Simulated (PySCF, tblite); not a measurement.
# C4H3IO: NMR shieldings, spin-spin couplings, relativistic core levels, part 2 of 3

tblite 0.8.0 and PySCF 2.14.0. Atoms count from 0. Earlier steps stand in the parts before.

## (7) Relativistic core levels: PBE0/pcJ-1 I:dyall-v2z, spin–orbit

Job settings and geometry (Å):

```
{"job": {"kind": "hxps", "xc": "PBE0", "basis": {"default": "pcJ-1", "I": "dyall-v2z"}, "rel": "so", "holes": [[0, "3d"], [0, "4d"]]}, "charge": 0, "multiplicity": 1}
I      3.140724    -0.353765    -0.358460
C      1.099691    -0.155881    -0.127267
C      0.301099     0.948372    -0.047910
C     -1.028021     0.442349     0.103901
C     -0.919688    -0.915537     0.103769
O      0.373644    -1.283702    -0.034922
H      0.622971     1.985535    -0.092733
H     -1.944794     1.020192     0.199666
H     -1.638662    -1.725773     0.189358
```

Level: PBE0/pcJ-1 I:dyall-v2z core ionisation, delta-SCF with one localised hole, X2C with spin-orbit coupling, screened-nuclear two-electron part, Gaussian nuclei, gas phase.

Output:

```text
spin-free SCF
coarse grid: 41344 points
cycle   1  E = -7344.5633142676  dE =  8.475e-01  |g| = 5.077e-01  |ddm| = 3.095e+00
cycle   2  E = -7344.5255698671  dE =  3.774e-02  |g| = 6.498e-01  |ddm| = 6.963e-01
cycle   3  E = -7344.6052578809  dE = -7.969e-02  |g| = 9.916e-02  |ddm| = 4.430e-01
cycle   4  E = -7344.6065570567  dE = -1.299e-03  |g| = 6.399e-02  |ddm| = 1.341e-01
cycle   5  E = -7344.6075533290  dE = -9.963e-04  |g| = 1.219e-02  |ddm| = 6.172e-02
cycle   6  E = -7344.6075785681  dE = -2.524e-05  |g| = 4.002e-03  |ddm| = 1.060e-02
cycle   7  E = -7344.6075809736  dE = -2.406e-06  |g| = 1.356e-03  |ddm| = 3.390e-03
final grid: 86200 points
cycle   8  E = -7344.6083301334  dE = -2.826e-06  |g| = 4.248e-03  |ddm| = 3.303e-03
cycle   9  E = -7344.6083262633  dE =  3.870e-06  |g| = 4.939e-03  |ddm| = 5.607e-03
cycle  10  E = -7344.6083308624  dE = -4.599e-06  |g| = 1.755e-03  |ddm| = 4.900e-03
cycle  11  E = -7344.6083314981  dE = -6.356e-07  |g| = 3.806e-04  |ddm| = 1.373e-03
cycle  12  E = -7344.6083315223  dE = -2.427e-08  |g| = 5.741e-05  |ddm| = 3.608e-04
cycle  13  E = -7344.6083315231  dE = -7.640e-10  |g| = 4.566e-06  |ddm| = 4.801e-05
converged SCF energy = -7344.6083315231
two-component SCF
cycle   1  E = -7343.6754310750  dE = -7.344e+03  |FDS-SDF| = 1.219e+02
cycle   2  E = -7345.8425326822  dE = -2.167e+00  |FDS-SDF| = 3.992e-01
cycle   3  E = -7345.8434255747  dE = -8.929e-04  |FDS-SDF| = 1.527e-02
cycle   4  E = -7345.8434904097  dE = -6.484e-05  |FDS-SDF| = 8.004e-03
cycle   5  E = -7345.8435008236  dE = -1.041e-05  |FDS-SDF| = 2.260e-03
cycle   6  E = -7345.8435058037  dE = -4.980e-06  |FDS-SDF| = 8.479e-04
cycle   7  E = -7345.8435063258  dE = -5.221e-07  |FDS-SDF| = 2.950e-04
cycle   8  E = -7345.8435063617  dE = -3.592e-08  |FDS-SDF| = 9.975e-05
cycle   9  E = -7345.8435063657  dE = -3.956e-09  |FDS-SDF| = 4.265e-05
converged, E = -7345.8435063657

Field gradients (au) and densities at the nuclei (bohr^-3)
atom        Vxx        Vyy        Vzz        centre      nuclear mean
  0 I     -6.4392    -6.7178    13.1570     246057.992     238252.025
  1 C     -0.1469    -0.1675     0.3144        125.869        125.867
  2 C     -0.0476    -0.0946     0.1421        125.844        125.842
  3 C     -0.0482    -0.1183     0.1664        125.844        125.842
  4 C     -0.0210    -0.3090     0.3301        125.875        125.873
  5 O     -0.7008    -0.7786     1.4794        311.072        311.061
  6 H     -0.1423    -0.1669     0.3092          0.467          0.467
  7 H     -0.1428    -0.1658     0.3086          0.467          0.467
  8 H     -0.1334    -0.1712     0.3046          0.469          0.469
without picture change
  0 I                           14.2816                    537969.653

Core orbital energies (eV)
atom   shell        mean    spread
  0 I  1s       -33019.130   0.000
  0 I  2s        -5126.483   0.000
  0 I  3s        -1045.480   0.000
  0 I  4s         -187.934   0.000
  0 I  5s          -19.877   0.000
  0 I  2p1/2     -4806.306   0.000
  0 I  2p3/2     -4508.117   0.039
  0 I  3p1/2      -912.968   0.000
  0 I  3p3/2      -856.269   0.112
  0 I  4p1/2      -141.121   0.000
  0 I  4p3/2      -130.030   0.283
  0 I  3d3/2      -623.542   0.112
  0 I  3d5/2      -611.779   0.145
  0 I  4d3/2       -54.340   0.349
  0 I  4d5/2       -52.575   0.468

hole in 3d5/2 of atom 0
cycle   1  E = -7322.2026419868  dE = -7.322e+03  |FDS-SDF| = 4.792e+00
cycle   2  E = -7322.4733985092  dE = -2.708e-01  |FDS-SDF| = 3.464e+00
cycle   3  E = -7322.8979104750  dE = -4.245e-01  |FDS-SDF| = 1.499e-01
cycle   4  E = -7322.8998060429  dE = -1.896e-03  |FDS-SDF| = 1.009e-01
cycle   5  E = -7322.9021728906  dE = -2.367e-03  |FDS-SDF| = 1.745e-02
cycle   6  E = -7322.9022187863  dE = -4.590e-05  |FDS-SDF| = 8.330e-03
cycle   7  E = -7322.9022335318  dE = -1.475e-05  |FDS-SDF| = 1.081e-03
cycle   8  E = -7322.9022339385  dE = -4.067e-07  |FDS-SDF| = 5.750e-04
cycle   9  E = -7322.9022340295  dE = -9.101e-08  |FDS-SDF| = 1.658e-04
converged, E = -7322.9022340295
hole in 4d5/2 of atom 0
cycle   1  E = -7343.5476083572  dE = -7.344e+03  |FDS-SDF| = 1.264e+00
cycle   2  E = -7343.6421656144  dE = -9.456e-02  |FDS-SDF| = 1.242e+00
cycle   3  E = -7343.7551853870  dE = -1.130e-01  |FDS-SDF| = 1.080e-01
cycle   4  E = -7343.7567087389  dE = -1.523e-03  |FDS-SDF| = 4.582e-02
cycle   5  E = -7343.7571547810  dE = -4.460e-04  |FDS-SDF| = 1.437e-02
cycle   6  E = -7343.7571979330  dE = -4.315e-05  |FDS-SDF| = 6.578e-03
cycle   7  E = -7343.7572076224  dE = -9.689e-06  |FDS-SDF| = 1.045e-03
cycle   8  E = -7343.7572080626  dE = -4.402e-07  |FDS-SDF| = 7.428e-04
cycle   9  E = -7343.7572082417  dE = -1.791e-07  |FDS-SDF| = 2.051e-04
cycle  10  E = -7343.7572082784  dE = -3.669e-08  |FDS-SDF| = 1.037e-04
converged, E = -7343.7572082784

Core binding energies (eV)
atom   line    delta-SCF   -orbital   splitting
  0 I  3d5/2     624.225     611.78    11.763
  0 I  4d5/2      56.667      52.58     1.765
```

Wall time 1.8 min (1 thread of AMD EPYC 9R14, shared host); peak memory 1.4 GiB.

Key values:

| quantity | value |
| --- | --- |
| energy from spin-orbit coupling | -1.2352 Eh |

## (8) NMR shieldings: PBE0/pcJ-1 I:dyall-v2z, non-relativistic

The job, as its differences from that of step 7:

```diff
@@ -1,2 +1,2 @@
-{"job": {"kind": "hxps", "xc": "PBE0", "basis": {"default": "pcJ-1", "I": "dyall-v2z"}, "rel": "so", "holes": [[0, "3d"], [0, "4d"]]}, "charge": 0, "multiplicity": 1}
+{"job": {"kind": "hnmr", "xc": "PBE0", "basis": {"default": "pcJ-1", "I": "dyall-v2z"}, "rel": "nr"}, "charge": 0, "multiplicity": 1}
 I      3.140724    -0.353765    -0.358460
```

With the program's defaults for keys left out, this is: PBE0/pcJ-1 I:dyall-v2z GIAO NMR shielding, non-relativistic, Gaussian nuclei, gas phase.

Output:

```text
non-relativistic SCF
coarse grid: 41344 points
cycle   1  E = -7149.0455280336  dE = -2.439e+02  |g| = 8.529e+00  |ddm| = 3.870e+00
cycle   2  E = -7149.1263065185  dE = -8.078e-02  |g| = 2.397e+00  |ddm| = 1.258e+00
cycle   3  E = -7149.1874140590  dE = -6.111e-02  |g| = 1.101e+00  |ddm| = 1.359e+00
cycle   4  E = -7149.2881471663  dE = -1.007e-01  |g| = 3.411e-01  |ddm| = 8.343e-01
cycle   5  E = -7149.3107161355  dE = -2.257e-02  |g| = 7.786e-02  |ddm| = 2.621e-01
cycle   6  E = -7149.3116740714  dE = -9.579e-04  |g| = 2.628e-02  |ddm| = 8.578e-02
cycle   7  E = -7149.3118371305  dE = -1.631e-04  |g| = 5.282e-03  |ddm| = 2.444e-02
cycle   8  E = -7149.3118405259  dE = -3.395e-06  |g| = 2.229e-03  |ddm| = 5.914e-03
final grid: 86200 points
cycle   9  E = -7149.3120387326  dE =  2.284e-06  |g| = 3.902e-03  |ddm| = 5.043e-03
cycle  10  E = -7149.3120299315  dE =  8.801e-06  |g| = 7.421e-03  |ddm| = 8.666e-03
cycle  11  E = -7149.3120421697  dE = -1.224e-05  |g| = 5.791e-04  |ddm| = 5.640e-03
cycle  12  E = -7149.3120422546  dE = -8.488e-08  |g| = 7.386e-05  |ddm| = 6.486e-04
cycle  13  E = -7149.3120422551  dE = -4.839e-10  |g| = 3.982e-05  |ddm| = 7.598e-05
converged SCF energy = -7149.3120422551
check of the scalar solution
cycle   1  E = -7149.3120422551  dE = -7.149e+03  |FDS-SDF| = 3.982e-05
cycle   2  E = -7149.3120422548  dE =  3.020e-10  |FDS-SDF| = 5.306e-05
converged, E = -7149.3120422548

Field gradients (au) and densities at the nuclei (bohr^-3)
atom        Vxx        Vyy        Vzz        centre      nuclear mean
  0 I     -5.4590    -5.6978    11.1568     104143.480     103767.224
  1 C     -0.1459    -0.1721     0.3180        125.287        125.284
  2 C     -0.0502    -0.0963     0.1465        125.273        125.271
  3 C     -0.0485    -0.1187     0.1672        125.272        125.269
  4 C     -0.0176    -0.3109     0.3285        125.303        125.300
  5 O     -0.7022    -0.7769     1.4791        308.492        308.479
  6 H     -0.1423    -0.1668     0.3090          0.467          0.467
  7 H     -0.1428    -0.1658     0.3086          0.467          0.467
  8 H     -0.1335    -0.1711     0.3046          0.469          0.469

Core orbital energies (eV)
atom   shell        mean    spread
  0 I  1s       -31742.115   0.000
  0 I  2s        -4806.597   0.000
  0 I  3s         -978.052   0.000
  0 I  4s         -174.420   0.000
  0 I  5s          -18.693   0.000
  0 I  2p        -4514.356   0.057
  0 I  3p         -854.716   0.164
  0 I  4p         -130.678   0.420
  0 I  3d         -626.195   0.154
  0 I  4d          -55.788   0.504

Shielding tensors (ppm)
atom      isotropic    diamagn.    paramagn.     s11        s22        s33       span
  0 I      3592.98     5503.33    -1910.36    2506.76    2962.80    5309.37    2802.61
  1 C        48.91      253.55     -204.64     -24.11      74.90      95.94     120.05
  2 C        56.38      254.37     -197.99     -41.43      68.66     141.90     183.33
  3 C        64.94      255.54     -190.60     -20.63      56.69     158.77     179.40
  4 C        31.83      253.94     -222.11     -41.44      31.60     105.33     146.77
  5 O         7.23      396.82     -389.59    -105.20     -84.72     211.61     316.82
  6 H        24.60       30.20       -5.60      21.13      23.56      29.12       7.98
  7 H        24.70       29.98       -5.28      22.58      24.77      26.76       4.19
  8 H        23.73       29.11       -5.38      20.79      23.83      26.58       5.79
```

It took 35 s on 1 thread of AMD EPYC 9R14, shared host; peak memory 1.3 GiB.

## (9) Spin-spin couplings: PBE0/pcJ-1 I:dyall-v2z, non-relativistic

The job, as its differences from that of step 8:

```diff
@@ -1,2 +1,2 @@
-{"job": {"kind": "hnmr", "xc": "PBE0", "basis": {"default": "pcJ-1", "I": "dyall-v2z"}, "rel": "nr"}, "charge": 0, "multiplicity": 1}
+{"job": {"kind": "hj", "xc": "PBE0", "basis": {"default": "pcJ-1", "I": "dyall-v2z"}, "rel": "nr", "atoms": [0]}, "charge": 0, "multiplicity": 1}
 I      3.140724    -0.353765    -0.358460
```

Level: PBE0/pcJ-1 I:dyall-v2z indirect spin-spin coupling, non-relativistic, Gaussian nuclei, gas phase.

Output:

```text
non-relativistic SCF
coarse grid: 41344 points
cycle   1  E = -7149.0455280336  dE = -2.439e+02  |g| = 8.529e+00  |ddm| = 3.870e+00
cycle   2  E = -7149.1263065185  dE = -8.078e-02  |g| = 2.397e+00  |ddm| = 1.258e+00
cycle   3  E = -7149.1874140590  dE = -6.111e-02  |g| = 1.101e+00  |ddm| = 1.359e+00
cycle   4  E = -7149.2881471663  dE = -1.007e-01  |g| = 3.411e-01  |ddm| = 8.343e-01
cycle   5  E = -7149.3107161355  dE = -2.257e-02  |g| = 7.786e-02  |ddm| = 2.621e-01
cycle   6  E = -7149.3116740714  dE = -9.579e-04  |g| = 2.628e-02  |ddm| = 8.578e-02
cycle   7  E = -7149.3118371305  dE = -1.631e-04  |g| = 5.282e-03  |ddm| = 2.444e-02
cycle   8  E = -7149.3118405259  dE = -3.395e-06  |g| = 2.229e-03  |ddm| = 5.914e-03
final grid: 86200 points
cycle   9  E = -7149.3120387326  dE =  2.284e-06  |g| = 3.902e-03  |ddm| = 5.043e-03
cycle  10  E = -7149.3120299315  dE =  8.801e-06  |g| = 7.421e-03  |ddm| = 8.666e-03
cycle  11  E = -7149.3120421697  dE = -1.224e-05  |g| = 5.791e-04  |ddm| = 5.640e-03
cycle  12  E = -7149.3120422546  dE = -8.488e-08  |g| = 7.386e-05  |ddm| = 6.486e-04
cycle  13  E = -7149.3120422551  dE = -4.839e-10  |g| = 3.982e-05  |ddm| = 7.598e-05
converged SCF energy = -7149.3120422551
two-component SCF
cycle   1  E = -7149.3120422551  dE = -7.149e+03  |FDS-SDF| = 3.982e-05
cycle   2  E = -7149.3120422548  dE =  2.992e-10  |FDS-SDF| = 5.306e-05
converged, E = -7149.3120422548

Indirect spin-spin couplings
  i        j     bonds      J/Hz   K/1e19 T2/J   anisotropy/Hz
  0 127I    1  13C    1     -226.04     -371.39       329.2
  0 127I    2  13C    2       -9.56      -15.71        69.3
  0 127I    3  13C    3       -4.41       -7.24        20.8
  0 127I    4  13C    3      -10.31      -16.94       -34.6
  0 127I    5  17O    2        5.94      -18.11       -78.7
  0 127I    6   1H    3       -2.00       -0.83        10.7
  0 127I    7   1H    4       -0.10       -0.04         6.3
  0 127I    8   1H    4       -2.04       -0.84        10.3
```

Wall time 72 s (1 thread of AMD EPYC 9R14, shared host); peak memory 1.1 GiB.

## (10) NMR shieldings: PBE0/pcJ-1 I:dyall-v2z, spin-free

The job, as its differences from that of step 9:

```diff
@@ -1,2 +1,2 @@
-{"job": {"kind": "hj", "xc": "PBE0", "basis": {"default": "pcJ-1", "I": "dyall-v2z"}, "rel": "nr", "atoms": [0]}, "charge": 0, "multiplicity": 1}
+{"job": {"kind": "hnmr", "xc": "PBE0", "basis": {"default": "pcJ-1", "I": "dyall-v2z"}, "rel": "sf"}, "charge": 0, "multiplicity": 1}
 I      3.140724    -0.353765    -0.358460
```

Level: PBE0/pcJ-1 I:dyall-v2z GIAO NMR shielding, spin-free X2C, Gaussian nuclei, gas phase.

Output:

```text
spin-free SCF
coarse grid: 41344 points
cycle   1  E = -7344.5633142676  dE =  8.475e-01  |g| = 5.077e-01  |ddm| = 3.095e+00
cycle   2  E = -7344.5255698671  dE =  3.774e-02  |g| = 6.498e-01  |ddm| = 6.963e-01
cycle   3  E = -7344.6052578809  dE = -7.969e-02  |g| = 9.916e-02  |ddm| = 4.430e-01
cycle   4  E = -7344.6065570567  dE = -1.299e-03  |g| = 6.399e-02  |ddm| = 1.341e-01
cycle   5  E = -7344.6075533290  dE = -9.963e-04  |g| = 1.219e-02  |ddm| = 6.172e-02
cycle   6  E = -7344.6075785681  dE = -2.524e-05  |g| = 4.002e-03  |ddm| = 1.060e-02
cycle   7  E = -7344.6075809736  dE = -2.406e-06  |g| = 1.356e-03  |ddm| = 3.390e-03
final grid: 86200 points
cycle   8  E = -7344.6083301334  dE = -2.826e-06  |g| = 4.248e-03  |ddm| = 3.303e-03
cycle   9  E = -7344.6083262633  dE =  3.870e-06  |g| = 4.939e-03  |ddm| = 5.607e-03
cycle  10  E = -7344.6083308624  dE = -4.599e-06  |g| = 1.755e-03  |ddm| = 4.900e-03
cycle  11  E = -7344.6083314981  dE = -6.356e-07  |g| = 3.806e-04  |ddm| = 1.373e-03
cycle  12  E = -7344.6083315223  dE = -2.427e-08  |g| = 5.741e-05  |ddm| = 3.608e-04
cycle  13  E = -7344.6083315231  dE = -7.640e-10  |g| = 4.566e-06  |ddm| = 4.801e-05
converged SCF energy = -7344.6083315231
check of the scalar solution
cycle   1  E = -7344.6083315231  dE = -7.345e+03  |FDS-SDF| = 4.566e-06
cycle   2  E = -7344.6083315231  dE =  9.095e-12  |FDS-SDF| = 4.805e-06
converged, E = -7344.6083315231

Field gradients (au) and densities at the nuclei (bohr^-3)
atom        Vxx        Vyy        Vzz        centre      nuclear mean
  0 I     -6.4792    -6.7597    13.2389     245863.240     238057.137
  1 C     -0.1451    -0.1715     0.3166        125.866        125.864
  2 C     -0.0473    -0.0948     0.1421        125.844        125.842
  3 C     -0.0480    -0.1184     0.1664        125.844        125.842
  4 C     -0.0210    -0.3094     0.3304        125.875        125.873
  5 O     -0.7011    -0.7796     1.4807        311.071        311.061
  6 H     -0.1422    -0.1669     0.3091          0.467          0.467
  7 H     -0.1428    -0.1658     0.3086          0.467          0.467
  8 H     -0.1334    -0.1712     0.3046          0.469          0.469
without picture change
  0 I                           14.4253                    537990.556

Core orbital energies (eV)
atom   shell        mean    spread
  0 I  1s       -33020.979   0.000
  0 I  2s        -5126.910   0.000
  0 I  3s        -1045.611   0.000
  0 I  4s         -187.976   0.000
  0 I  5s          -19.890   0.000
  0 I  2p        -4603.455   0.058
  0 I  3p         -874.471   0.169
  0 I  4p         -133.599   0.432
  0 I  3d         -616.546   0.162
  0 I  4d          -53.301   0.533

Shielding tensors (ppm)
atom      isotropic    diamagn.    paramagn.     s11        s22        s33       span
  0 I      3500.62     5558.57    -2057.94    2256.32    2749.46    5496.08    3239.76
  1 C        44.72      253.68     -208.97     -26.38      71.54      88.99     115.37
  2 C        57.69      254.47     -196.78     -38.62      69.47     142.21     180.83
  3 C        65.06      255.61     -190.55     -20.74      57.25     158.69     179.43
  4 C        32.29      254.00     -221.70     -40.98      32.57     105.29     146.27
  5 O         6.78      396.92     -390.14    -105.24     -84.79     210.38     315.62
  6 H        24.65       30.20       -5.55      21.19      23.70      29.06       7.87
  7 H        24.70       29.99       -5.28      22.60      24.77      26.74       4.14
  8 H        23.74       29.12       -5.38      20.81      23.85      26.57       5.76
```

Run time: 39 s. Hardware: 1 thread of AMD EPYC 9R14, shared host; peak memory 1.3 GiB.

[end of part 2 of 3]
